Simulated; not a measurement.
# WO: a trial structure relaxed, part 2 of 3

Aim: relax a trial structure of WO and see where it ends.

DFT PBE, scalar-relativistic, plane waves, PAW.

## Step 3: Rough relaxation on the coarse mesh

input.yaml

```yaml
crystal:
  lattice:
    - [0.0, 3.03828128, 3.03828128]
    - [3.03828128, 0.0, 3.03828128]
    - [3.03828128, 3.03828128, 0.0]
  atoms:
    - { symbol: W, position: [0.5, 0.5, 0.5] }
    - { symbol: W, position: [0.75, 0.75, 0.75] }
    - { symbol: O, position: [0.0, 0.0, 0.0] }
    - { symbol: O, position: [0.25, 0.25, 0.25] }
basis:
  ecutwfc: 420
kpoints:
  mp_grid: { grid: [6, 6, 6] }
hamiltonian:
  xc: pbe
scf:
  occupations: { method: gaussian, width: 0.1 }
  lower_state_search: "off"
output:
  forces: true
  stress: true
  eigenvalues: true
relax:
  adjacent_minimum: "off"
  f_tol: 0.04
  max_steps: 70
  cell: { stress_tol: 0.4 }
```

The run is started by

```sh
$ dft run input.yaml --threads 1 --pin off --max-ram 2048MiB --backend cpu --events-out ev --progress --plain --runs-dir out
```

Standard output:

```text
Warning: RAYON_NUM_THREADS=1 ignored (pool sized by the plan → 1); use --threads N
Engine: dft, x86_64-unknown-linux-gnu
Pseudopotentials: kind: paw
Pseudopotential: W, paw, valence charge 14, recommended cutoff 420 eV (normal), W.paw
Pseudopotential: O, paw, valence charge 6, recommended cutoff 420 eV (normal), O.paw
Functional definition: PBE
  parameter kappa = 0.804
  parameter beta = 0.06672455060314922
  exchange = pbe_x(kappa = kappa, mu = beta*pi^2/3)
  correlation = pbe_c(beta = beta)
Crystal: 4 atoms, lattice volume = 56.094 Å³
Basis set: ecut = 420 eV, 1067 PW (Γ), exchange–correlation on 60×60×60 points (8 copies of the dense FFT grid, shifted against one another)
Bands: 24, of which v1, the nominal top of the filled ones, is band 20 counted from 1 (19 counted from 0)
Symmetry: 48 space group operations
Space group: Fd-3m (ITA 227), of the structure as read, at distance tolerance 3.8e-5 Å
k-points: 16 of 216
Non-local potential: W, projectors of the file, l = 0: 3, l = 1: 2, l = 2: 2, l = 3: 1
Non-local potential: O, projectors of the file, l = 0: 2, l = 1: 2, l = 2: 1
PAW form: soft (Blöchl's): semilocal exchange-correlation on the pseudo side does not see the compensation charge
PAW one-centre angular grid: W, 590 points (default); XC on 64 Gauss nodes
PAW one-centre angular grid: O, 110 points (default); XC on 64 Gauss nodes
Initial density: superposition of atomic densities (neutral atoms: chi_scale 0, normalization atom), corrected by the library's trained network
Initial wavefunctions: pseudopotential atomic-orbital guess
Functional: x = pbe(κ = 0.804, μ = 0.2195149727645171), c = pbe(β = 0.06672455060314922)
SCF iter   1: F=—  HF=-21895.257191 eV  |F-HF|=—  |Δ(HF+E_count)|=         —  Δρ=1.76e-2  dr2=2.92e-1  ethr=1.77e-3  ⟨swp⟩=5.1  Hψ=1652  notcnv=0
preconditioner: auto → Kerker (q_TF=auto, 2.579 Å⁻¹)  [metal: Δε(μ)=0.025 eV  Ē_g=6.304 eV  σ=0.100 eV  W_gap=0.14  n_scr=14 (ndim 8)  ℏωp=24.3 eV  f_vac=0.000  D(μ)=6.10/eV (n_scr^D=64)]
SCF iter   2: F=—  HF=-21895.229694 eV  |F-HF|=—  |Δ(HF+E_count)|=   2.75e-2  Δρ=7.73e-3  dr2=7.10e-2  ethr=7.30e-4  ⟨swp⟩=1.1  Hψ=514  notcnv=0
SCF iter   3: F=—  HF=-21895.219991 eV  |F-HF|=—  |Δ(HF+E_count)|=   9.70e-3  Δρ=1.31e-3  dr2=1.61e-3  ethr=1.78e-4  ⟨swp⟩=1.8  Hψ=439  notcnv=0
SCF iter   4: F=—  HF=-21895.219618 eV  |F-HF|=—  |Δ(HF+E_count)|=   3.73e-4  Δρ=3.17e-4  dr2=7.93e-5  ethr=4.02e-6  ⟨swp⟩=2.1  Hψ=546  notcnv=0
SCF iter   5: F=—  HF=-21895.219623 eV  |F-HF|=—  |Δ(HF+E_count)|=   5.09e-6  Δρ=8.00e-5  dr2=3.34e-6  ethr=1.98e-7  ⟨swp⟩=2.3  Hψ=554  notcnv=0
SCF iter   6: F=-21895.219623 eV  HF=-21895.219623 eV  |F-HF|=3.99e-8  |Δ(HF+E_count)|=   6.72e-7  Δρ=1.12e-5  dr2=4.29e-8  ethr=2.50e-10  ⟨swp⟩=3.6  Hψ=1708  notcnv=0
SCF 1 converged in 6 iterations: F = -21895.219623 eV  dr2 = 4.29e-8
relax step   1: F+E_penalty+E_count = -21895.21962345 eV  Δ(F+E_penalty+E_count) = +0.000e0 eV  max|allowed force component| = 4.857e-17 eV/Å  Δτ_max = 0.0000 Å  P = -18.571 GPa  Ω = 56.094 Å³  (6 SCF iters, dr2 threshold 1.00e-7 eV, accepted)
Crystal: 4 atoms, lattice volume = 48.283 Å³
Basis set: ecut = 420 eV, 941 PW (Γ), exchange–correlation on 60×60×60 points (8 copies of the dense FFT grid, shifted against one another)
Initial density: handed on by an earlier stage of this run
Initial wavefunctions: those handed on with the density
iter 1 solved again at ethr=1.79e-3 eV; its pass at ethr=3.10e-3 eV (dr2=7.17e-1 eV) is discarded
SCF iter   1: F=—  HF=-21895.719512 eV  |F-HF|=—  |Δ(HF+E_count)|=         —  Δρ=2.86e-2  dr2=7.16e-1  ethr=1.79e-3  ⟨swp⟩=1.0  Hψ=2291  notcnv=0
preconditioner: auto → none  [insulator: Δε(μ)=0.105 eV  Ē_g=6.816 eV  σ=0.100 eV  W_gap=0.54  n_scr=14 (ndim 8)  ℏωp=26.2 eV  f_vac=0.000  D(μ)=4.31/eV (n_scr^D=58)  ε∞_Penn≈15.8]
SCF iter   2: F=—  HF=-21895.623373 eV  |F-HF|=—  |Δ(HF+E_count)|=   9.61e-2  Δρ=1.03e-2  dr2=8.97e-2  ethr=1.79e-3  ⟨swp⟩=2.0  Hψ=441  notcnv=0
SCF iter   3: F=—  HF=-21895.608101 eV  |F-HF|=—  |Δ(HF+E_count)|=   1.53e-2  Δρ=1.26e-3  dr2=8.75e-4  ethr=2.24e-4  ⟨swp⟩=1.2  Hψ=474  notcnv=0
SCF iter   4: F=—  HF=-21895.608139 eV  |F-HF|=—  |Δ(HF+E_count)|=   3.79e-5  Δρ=2.19e-4  dr2=3.01e-5  ethr=2.19e-6  ⟨swp⟩=2.0  Hψ=561  notcnv=0
SCF iter   5: F=—  HF=-21895.608142 eV  |F-HF|=—  |Δ(HF+E_count)|=   2.28e-6  Δρ=1.84e-5  dr2=1.62e-7  ethr=7.53e-8  ⟨swp⟩=2.2  Hψ=524  notcnv=0
SCF iter   6: F=-21895.608142 eV  HF=-21895.608142 eV  |F-HF|=6.04e-10  |Δ(HF+E_count)|=   4.43e-8  Δρ=2.31e-6  dr2=1.52e-9  ethr=4.04e-10  ⟨swp⟩=3.2  Hψ=1486  notcnv=0
SCF 2 converged in 6 iterations: F = -21895.608142 eV  dr2 = 1.52e-9
relax step   2: F+E_penalty+E_count = -21895.60814160 eV  Δ(F+E_penalty+E_count) = -3.885e-1 eV  max|allowed force component| = 2.429e-16 eV/Å  Δτ_max = 0.0000 Å  P = +6.921 GPa  Ω = 48.283 Å³  energy of the carried Pulay correction = +2.567e-2 eV  (6 SCF iters, dr2 threshold 4.00e-7 eV, accepted)
Crystal: 4 atoms, lattice volume = 50.180 Å³
iter 1 solved again at ethr=1.30e-4 eV; its pass at ethr=3.10e-3 eV (dr2=5.22e-2 eV) is discarded
SCF iter   1: F=—  HF=-21895.642217 eV  |F-HF|=—  |Δ(HF+E_count)|=         —  Δρ=7.59e-3  dr2=5.40e-2  ethr=1.30e-4  ⟨swp⟩=1.0  Hψ=2037  notcnv=0
preconditioner: auto → Kerker (q_TF=auto, 2.627 Å⁻¹)  [metal: Δε(μ)=0.080 eV  Ē_g=6.842 eV  σ=0.100 eV  W_gap=0.38  n_scr=14 (ndim 8)  ℏωp=25.7 eV  f_vac=0.000  D(μ)=5.81/eV (n_scr^D=64)]
SCF iter   2: F=—  HF=-21895.636651 eV  |F-HF|=—  |Δ(HF+E_count)|=   5.57e-3  Δρ=3.75e-3  dr2=1.56e-2  ethr=1.30e-4  ⟨swp⟩=1.0  Hψ=384  notcnv=0
SCF iter   3: F=—  HF=-21895.633670 eV  |F-HF|=—  |Δ(HF+E_count)|=   2.98e-3  Δρ=6.74e-4  dr2=4.32e-4  ethr=3.91e-5  ⟨swp⟩=1.4  Hψ=407  notcnv=0
SCF iter   4: F=—  HF=-21895.633585 eV  |F-HF|=—  |Δ(HF+E_count)|=   8.53e-5  Δρ=1.61e-4  dr2=8.20e-6  ethr=1.08e-6  ⟨swp⟩=2.1  Hψ=501  notcnv=0
SCF iter   5: F=—  HF=-21895.633592 eV  |F-HF|=—  |Δ(HF+E_count)|=   6.49e-6  Δρ=2.72e-5  dr2=2.38e-7  ethr=2.05e-8  ⟨swp⟩=2.7  Hψ=599  notcnv=0
SCF iter   6: F=-21895.633592 eV  HF=-21895.633592 eV  |F-HF|=2.24e-9  |Δ(HF+E_count)|=   1.65e-7  Δρ=4.38e-6  dr2=6.41e-9  ethr=5.94e-10  ⟨swp⟩=2.4  Hψ=1431  notcnv=0
SCF 3 converged in 6 iterations: F = -21895.633592 eV  dr2 = 6.41e-9
relax step   3: F+E_penalty+E_count = -21895.63359180 eV  Δ(F+E_penalty+E_count) = -2.545e-2 eV  max|allowed force component| = 1.989e-16 eV/Å  Δτ_max = 0.0000 Å  P = -1.218 GPa  Ω = 50.180 Å³  energy of the carried Pulay correction = +1.909e-2 eV  (6 SCF iters, dr2 threshold 4.00e-7 eV, accepted)
Crystal: 4 atoms, lattice volume = 49.886 Å³
iter 1 solved again at ethr=3.25e-6 eV; its pass at ethr=3.10e-3 eV (dr2=1.30e-3 eV) is discarded
SCF iter   1: F=—  HF=-21895.635975 eV  |F-HF|=—  |Δ(HF+E_count)|=         —  Δρ=1.17e-3  dr2=1.26e-3  ethr=3.25e-6  ⟨swp⟩=2.4  Hψ=2020  notcnv=0
preconditioner: auto → Kerker (q_TF=auto, 2.630 Å⁻¹)  [metal: Δε(μ)=0.048 eV  Ē_g=6.799 eV  σ=0.100 eV  W_gap=0.27  n_scr=14 (ndim 8)  ℏωp=25.8 eV  f_vac=0.000  D(μ)=5.64/eV (n_scr^D=64)]
SCF iter   2: F=—  HF=-21895.635852 eV  |F-HF|=—  |Δ(HF+E_count)|=   1.24e-4  Δρ=5.69e-4  dr2=3.54e-4  ethr=3.15e-6  ⟨swp⟩=1.0  Hψ=384  notcnv=0
SCF iter   3: F=—  HF=-21895.635780 eV  |F-HF|=—  |Δ(HF+E_count)|=   7.12e-5  Δρ=1.10e-4  dr2=1.26e-5  ethr=8.84e-7  ⟨swp⟩=1.1  Hψ=387  notcnv=0
iter 4 did not close the SCF: its close was put off for the readings that it lacked (scf_convergence_deferred on its scf_iter line)
SCF iter   4: F=-21895.635778 eV  HF=-21895.635777 eV  |F-HF|=2.76e-8  |Δ(HF+E_count)|=   2.90e-6  Δρ=2.67e-5  dr2=2.61e-7  ethr=3.16e-8  ⟨swp⟩=1.9  Hψ=465  notcnv=0
iter 5 did not close the SCF: its close was put off for the readings that it lacked (scf_convergence_deferred on its scf_iter line)
SCF iter   5: F=-21895.635778 eV  HF=-21895.635778 eV  |F-HF|=4.68e-9  |Δ(HF+E_count)|=   6.19e-8  Δρ=5.37e-6  dr2=1.31e-8  ethr=6.52e-10  ⟨swp⟩=2.0  Hψ=551  notcnv=0
SCF iter   6: F=-21895.635778 eV  HF=-21895.635778 eV  |F-HF|=7.28e-11  |Δ(HF+E_count)|=   2.88e-9  Δρ=8.07e-7  dr2=2.05e-10  ethr=3.27e-11  ⟨swp⟩=1.6  Hψ=1142  notcnv=0
SCF 4 converged in 6 iterations: F = -21895.635778 eV  dr2 = 2.05e-10
relax step   4: F+E_penalty+E_count = -21895.63577755 eV  Δ(F+E_penalty+E_count) = -2.186e-3 eV  max|allowed force component| = 2.405e-16 eV/Å  Δτ_max = 0.0000 Å  P = -0.070 GPa  Ω = 49.886 Å³  energy of the carried Pulay correction = +2.009e-2 eV  (6 SCF iters, dr2 threshold 4.00e-7 eV, accepted)
Initial wavefunctions: pseudopotential atomic-orbital guess (no wavefunctions were taken with the density)
iter 1 solved again at ethr=1.10e-7 eV; its pass at ethr=3.10e-3 eV (dr2=4.41e-5 eV) is discarded
SCF iter   1: F=—  HF=-21895.624968 eV  |F-HF|=—  |Δ(HF+E_count)|=         —  Δρ=6.38e-4  dr2=3.25e-5  ethr=1.10e-7  ⟨swp⟩=2.7  Hψ=2559  notcnv=0
preconditioner: auto → Kerker (q_TF=auto, 2.630 Å⁻¹)  [metal: Δε(μ)=0.044 eV  Ē_g=6.807 eV  σ=0.100 eV  W_gap=0.24  n_scr=14 (ndim 8)  ℏωp=25.8 eV  f_vac=0.000  D(μ)=5.65/eV (n_scr^D=64)]
SCF iter   2: F=—  HF=-21895.624993 eV  |F-HF|=—  |Δ(HF+E_count)|=   2.48e-5  Δρ=3.16e-4  dr2=6.04e-6  ethr=8.13e-8  ⟨swp⟩=2.1  Hψ=509  notcnv=0
SCF iter   3: F=—  HF=-21895.625009 eV  |F-HF|=—  |Δ(HF+E_count)|=   1.65e-5  Δρ=4.37e-5  dr2=2.14e-7  ethr=1.51e-8  ⟨swp⟩=2.0  Hψ=570  notcnv=0
SCF iter   4: F=—  HF=-21895.625004 eV  |F-HF|=—  |Δ(HF+E_count)|=   5.18e-6  Δρ=2.73e-6  dr2=3.82e-9  ethr=5.34e-10  ⟨swp⟩=2.1  Hψ=518  notcnv=0
iter 5 did not close the SCF: its close was put off for the readings that it lacked (scf_convergence_deferred on its scf_iter line)
SCF iter   5: F=-21895.625004 eV  HF=-21895.625004 eV  |F-HF|=1.35e-10  |Δ(HF+E_count)|=  1.67e-10  Δρ=5.08e-7  dr2=2.32e-10  ethr=9.56e-12  ⟨swp⟩=1.9  Hψ=507  notcnv=0
SCF iter   6: F=-21895.625004 eV  HF=-21895.625004 eV  |F-HF|=3.64e-12  |Δ(HF+E_count)|=  2.91e-11  Δρ=8.29e-8  dr2=2.27e-12  ethr=1.00e-12  ⟨swp⟩=2.2  Hψ=1057  notcnv=0
SCF 5 converged in 6 iterations: F = -21895.625004 eV  dr2 = 2.27e-12
relax step   5: F+E_penalty+E_count = -21895.62500429 eV  Δ(F+E_penalty+E_count) = +1.077e-2 eV  max|allowed force component| = 2.521e-16 eV/Å  Δτ_max = 0.0000 Å  P = -0.496 GPa  Ω = 49.886 Å³  stress off target by 4.96e-1 GPa  SCF on the basis re-selected at this cell (its energy is not comparable with the rows above)  (6 SCF iters)
basis re-selected at this cell: Δ(F+E_penalty+E_count) = +1.077e-2 eV, ΔP = -0.427 GPa vs the last step (what re-selecting the basis moved, of the pressure what is left beyond the Pulay correction that the steps carried, after the strain that the cell walked since its last selection, with what the two solves' SCF thresholds leave and, on support functions, any second-order correction that the steps lacked; it is no measure of the basis error at this ecutwfc). This SCF's stress stands 4.96e-1 GPa from its target on what of the cell is left free (relax.cell.stress_tol is 4.00e-1 GPa) and its largest allowed force component is 2.52e-16 eV/Å (relax.f_tol is 4.00e-2 eV/Å): not within both, so this SCF does not close the relaxation
Crystal: 4 atoms, lattice volume = 49.764 Å³
iter 1 solved again at ethr=5.58e-7 eV; its pass at ethr=3.10e-3 eV (dr2=2.23e-4 eV) is discarded
SCF iter   1: F=—  HF=-21895.625626 eV  |F-HF|=—  |Δ(HF+E_count)|=         —  Δρ=4.86e-4  dr2=2.17e-4  ethr=5.58e-7  ⟨swp⟩=2.4  Hψ=1974  notcnv=0
preconditioner: auto → Kerker (q_TF=auto, 2.631 Å⁻¹)  [metal: Δε(μ)=0.048 eV  Ē_g=6.817 eV  σ=0.100 eV  W_gap=0.27  n_scr=14 (ndim 8)  ℏωp=25.8 eV  f_vac=0.000  D(μ)=5.58/eV (n_scr^D=64)]
SCF iter   2: F=—  HF=-21895.625606 eV  |F-HF|=—  |Δ(HF+E_count)|=   2.07e-5  Δρ=2.37e-4  dr2=6.14e-5  ethr=5.41e-7  ⟨swp⟩=1.0  Hψ=384  notcnv=0
SCF iter   3: F=—  HF=-21895.625594 eV  |F-HF|=—  |Δ(HF+E_count)|=   1.18e-5  Δρ=4.54e-5  dr2=2.12e-6  ethr=1.54e-7  ⟨swp⟩=1.1  Hψ=387  notcnv=0
iter 4 did not close the SCF: its close was put off for the readings that it lacked (scf_convergence_deferred on its scf_iter line)
SCF iter   4: F=-21895.625593 eV  HF=-21895.625593 eV  |F-HF|=4.86e-9  |Δ(HF+E_count)|=   4.91e-7  Δρ=1.11e-5  dr2=4.47e-8  ethr=5.31e-9  ⟨swp⟩=1.9  Hψ=462  notcnv=0
iter 5 did not close the SCF: its close was put off for the readings that it lacked (scf_convergence_deferred on its scf_iter line)
SCF iter   5: F=-21895.625593 eV  HF=-21895.625593 eV  |F-HF|=1.02e-9  |Δ(HF+E_count)|=   1.13e-8  Δρ=2.27e-6  dr2=2.42e-9  ethr=1.12e-10  ⟨swp⟩=2.1  Hψ=547  notcnv=0
SCF iter   6: F=-21895.625593 eV  HF=-21895.625593 eV  |F-HF|=2.55e-11  |Δ(HF+E_count)|=  4.22e-10  Δρ=3.38e-7  dr2=3.66e-11  ethr=6.05e-12  ⟨swp⟩=1.0  Hψ=1064  notcnv=0
SCF 6 converged in 6 iterations: F = -21895.625593 eV  dr2 = 3.66e-11
relax step   6: F+E_penalty+E_count = -21895.62559324 eV  Δ(F+E_penalty+E_count) = -5.889e-4 eV  max|allowed force component| = 3.284e-16 eV/Å  Δτ_max = 0.0000 Å  P = -0.004 GPa  Ω = 49.764 Å³  energy of the carried Pulay correction = +3.980e-4 eV  (6 SCF iters, dr2 threshold 4.00e-7 eV, accepted)
iter 1 solved again at ethr=8.04e-9 eV; its pass at ethr=3.10e-3 eV (dr2=3.21e-6 eV) is discarded
SCF iter   1: F=—  HF=-21895.625135 eV  |F-HF|=—  |Δ(HF+E_count)|=         —  Δρ=2.22e-5  dr2=4.39e-8  ethr=8.04e-9  ⟨swp⟩=3.2  Hψ=2883  notcnv=0
preconditioner: auto → Kerker (q_TF=auto, 2.631 Å⁻¹)  [metal: Δε(μ)=0.046 eV  Ē_g=6.820 eV  σ=0.100 eV  W_gap=0.26  n_scr=14 (ndim 8)  ℏωp=25.8 eV  f_vac=0.000  D(μ)=5.59/eV (n_scr^D=64)]
SCF iter   2: F=—  HF=-21895.625136 eV  |F-HF|=—  |Δ(HF+E_count)|=   1.20e-6  Δρ=1.08e-5  dr2=7.41e-9  ethr=1.10e-10  ⟨swp⟩=2.0  Hψ=557  notcnv=0
iter 3 did not close the SCF: its close was put off for the readings that it lacked (scf_convergence_deferred on its scf_iter line)
SCF iter   3: F=-21895.625136 eV  HF=-21895.625136 eV  |F-HF|=2.84e-10  |Δ(HF+E_count)|=   1.41e-8  Δρ=1.61e-6  dr2=2.99e-10  ethr=1.85e-11  ⟨swp⟩=2.0  Hψ=573  notcnv=0
iter 4 did not close the SCF: its close was put off for the readings that it lacked (scf_convergence_deferred on its scf_iter line)
SCF iter   4: F=-21895.625136 eV  HF=-21895.625136 eV  |F-HF|=0.00e0  |Δ(HF+E_count)|=  3.75e-10  Δρ=9.66e-8  dr2=4.46e-12  ethr=1.00e-12  ⟨swp⟩=2.2  Hψ=509  notcnv=0
iter 5 did not close the SCF: its close was put off for the readings that it lacked (scf_convergence_deferred on its scf_iter line)
SCF iter   5: F=-21895.625136 eV  HF=-21895.625136 eV  |F-HF|=3.64e-12  |Δ(HF+E_count)|=  3.64e-12  Δρ=2.35e-8  dr2=4.37e-13  ethr=1.00e-12  ⟨swp⟩=1.0  Hψ=384  notcnv=0
iter 6 did not close the SCF: its close was put off for the readings that it lacked (scf_convergence_deferred on its scf_iter line)
SCF iter   6: F=-21895.625136 eV  HF=-21895.625136 eV  |F-HF|=3.64e-12  |Δ(HF+E_count)|=    0.00e0  Δρ=2.66e-9  dr2=1.77e-15  ethr=1.00e-12  ⟨swp⟩=1.0  Hψ=384  notcnv=0
SCF iter   7: F=-21895.625136 eV  HF=-21895.625136 eV  |F-HF|=7.28e-12  |Δ(HF+E_count)|=  3.64e-12  Δρ=6.60e-10  dr2=1.61e-16  ethr=1.00e-12  ⟨swp⟩=1.0  Hψ=832  notcnv=0
SCF 7 converged in 7 iterations: F = -21895.625136 eV  dr2 = 1.61e-16
relax step   7: F+E_penalty+E_count = -21895.62513600 eV  Δ(F+E_penalty+E_count) = +4.572e-4 eV  max|allowed force component| = 3.076e-16 eV/Å  Δτ_max = 0.0000 Å  P = -0.015 GPa  Ω = 49.764 Å³  stress off target by 1.46e-2 GPa  SCF on the basis re-selected at this cell (its energy is not comparable with the rows above)  (7 SCF iters)
basis re-selected at this cell: Δ(F+E_penalty+E_count) = +4.572e-4 eV, ΔP = -0.011 GPa vs the last step (what re-selecting the basis moved, of the pressure what is left beyond the Pulay correction that the steps carried, after the strain that the cell walked since its last selection, with what the two solves' SCF thresholds leave and, on support functions, any second-order correction that the steps lacked; it is no measure of the basis error at this ecutwfc). This SCF's stress stands 1.46e-2 GPa from its target on what of the cell is left free (relax.cell.stress_tol is 4.00e-1 GPa) and its largest allowed force component is 3.08e-16 eV/Å (relax.f_tol is 4.00e-2 eV/Å): within both
SCF converged after 7 iterations
Free energy (F): -21895.625136 eV
Harris-Foulkes:  -21895.625136 eV  (|F-HF|=7.28e-12)
Internal energy: -21895.597171 eV  (E = F + TS)
E sigma→0 (E₀):  -21895.611154 eV
Entropy (-TS):   -0.027965 eV (-6.991 meV/atom)
Fermi energy:    16.034189 eV
--- Per-component energies (eV) ---
  E_band       = -240.698406
  E_kinetic    = 1241.990437
  E_local      = -1910.926100  (includes V_loc(G=0)·N_el)
  E_nonlocal   = 103.255914
  E_hartree    = 651.867354
  E_xc         = -676.220788
  E_vxc        = -659.084232  (∫ρ·V_xc dr)
  E_paw        = -17439.731319  (= ΣΔE_a)
  E_vpaw       = -319.673484  (= ΣTr[D̂ρ^β])
  E_aug_tail   = 0.004352  (compensation charges beyond the density's cutoff)
  E_ewald      = -3865.837020
  E_smearing   = -0.027965  (= −TS)
  E_closure    = 0.000000  (closes the sum)
  Σ components = -21895.625136   (vs F -21895.625136, Δ=0.00e0)
--- Forces (eV/Å), atoms counted from 1 ---
  atom   1  W      0.00000000     0.00000000     0.00000000
  atom   2  W     -0.00000000    -0.00000000    -0.00000000
  atom   3  O     -0.00000000    -0.00000000    -0.00000000
  atom   4  O      0.00000000     0.00000000     0.00000000
  max |Σ_I F_I| component: 4.63e-17 eV/Å
--- Stress (GPa, compression-positive) ---
       -0.014579       0.000000       0.000000
        0.000000      -0.014579       0.000000
        0.000000       0.000000      -0.014579
  P = ⅓ Tr σ = -0.0146 GPa (-0.146 kbar)
--- Band table (eV; the first three rows and the last of 16) ---
  k-point 0: bands = ["-57.7510", "-57.4415", "-22.3676", "-22.3676", "-22.3676", "-21.4695", "-21.4695", "-21.4695", "-2.9301", "-0.7187", "11.0797", "11.0797", "11.0797", "12.4044", "12.4044", "12.4044", "13.3087", "13.4087", "13.4087", "16.2430", "16.2430", "16.2430", "19.7880", "19.7880"]
  k-point 1: bands = ["-57.7359", "-57.4570", "-22.3942", "-22.3942", "-22.3643", "-21.4780", "-21.4412", "-21.4412", "-2.7832", "-0.8396", "10.6969", "10.7793", "10.7793", "12.0012", "12.4542", "12.4542", "14.1118", "14.1118", "14.7160", "16.0964", "16.1150", "16.1150", "19.4975", "19.4975"]
  k-point 2: bands = ["-57.6992", "-57.4946", "-22.4433", "-22.4433", "-22.3607", "-21.4914", "-21.3889", "-21.3889", "-2.4451", "-1.1246", "9.8094", "10.4338", "10.4338", "12.5159", "12.5159", "13.3839", "14.4092", "15.3347", "15.3347", "16.0560", "16.0560", "16.5637", "18.9912", "18.9912"]
  k-point 15: bands = ["-57.5974", "-57.5974", "-22.5698", "-22.5698", "-21.9283", "-21.9283", "-21.2614", "-21.2614", "-1.7901", "-1.7901", "10.3944", "10.3944", "11.8769", "11.8769", "12.9259", "12.9259", "14.4677", "14.4677", "15.3761", "15.3761", "16.6441", "16.6441", "17.4586", "17.4586"]
--- Relaxed structure (5 steps of the walk, 5 accepted, 2 SCFs on fresh bases) ---
  F+E_penalty+E_count = -21895.62513600 eV   max|allowed force component| = 3.076e-16 eV/Å   (the final SCF, on the basis selected at the relaxed cell)
  cell:  # Å, volume = 49.7644 Å³
    - [1.127351061308018e-33, 2.91941749717146, 2.91941749717146]
    - [2.91941749717146, 1.2324431114267518e-33, 2.91941749717146]
    - [2.91941749717146, 2.91941749717146, 7.101674770848228e-34]
  atoms:
    - { symbol: W, position: [0.5, 0.5, 0.5] }
    - { symbol: W, position: [0.7500000000000001, 0.7500000000000001, 0.7500000000000001] }
    - { symbol: O, position: [-2.2318138845470542e-34, 1.4196449265609954e-33, -1.8884579023090456e-34] }
    - { symbol: O, position: [0.25, 0.25, 0.25] }
```

Wall time 6.7 s (1 thread of AMD EPYC 7B13 (Zen 3), shared host); peak memory 0.39 GiB.

Relaxation path:

| step | energy from step 1 (eV/cell) | largest force component (eV/Å) | pressure (GPa) | volume (Å³) |
| --- | --- | --- | --- | --- |
| 1 | 0.0000 | 0.0000 | -18.57 | 56.09 |
| 2 | -0.3885 | 0.0000 | 6.92 | 48.28 |
| 3 | -0.4140 | 0.0000 | -1.22 | 50.18 |
| 4 | -0.4162 | 0.0000 | -0.07 | 49.89 |
| 5 | -0.4054 | 0.0000 | -0.50 | 49.89 |
| 6 | -0.4060 | 0.0000 | 0.00 | 49.76 |
| 7 | -0.4055 | 0.0000 | -0.01 | 49.76 |

Step 1 is the start. Steps 5, 7 each repeat the geometry before them on a plane-wave basis chosen anew, so the energy can jump there without any move.

Lengths and angles in the start's conventional setting:

|  | before | after | change |
| --- | --- | --- | --- |
| a (Å) | 6.077 | 5.839 | -3.9 % |
| b (Å) | 6.077 | 5.839 | -3.9 % |
| c (Å) | 6.077 | 5.839 | -3.9 % |
| volume (Å³/atom) | 14.02 | 12.44 | -11.3 % |
| shortest distance (Å) | 2.631 | 2.528 | -3.9 % |
| space group (0.01 Å) | Fd-3m | Fd-3m | same |

The run keeps the 48 symmetry operations of the start, so it could not have lowered the symmetry.

(Continued in part 3 of 3.)
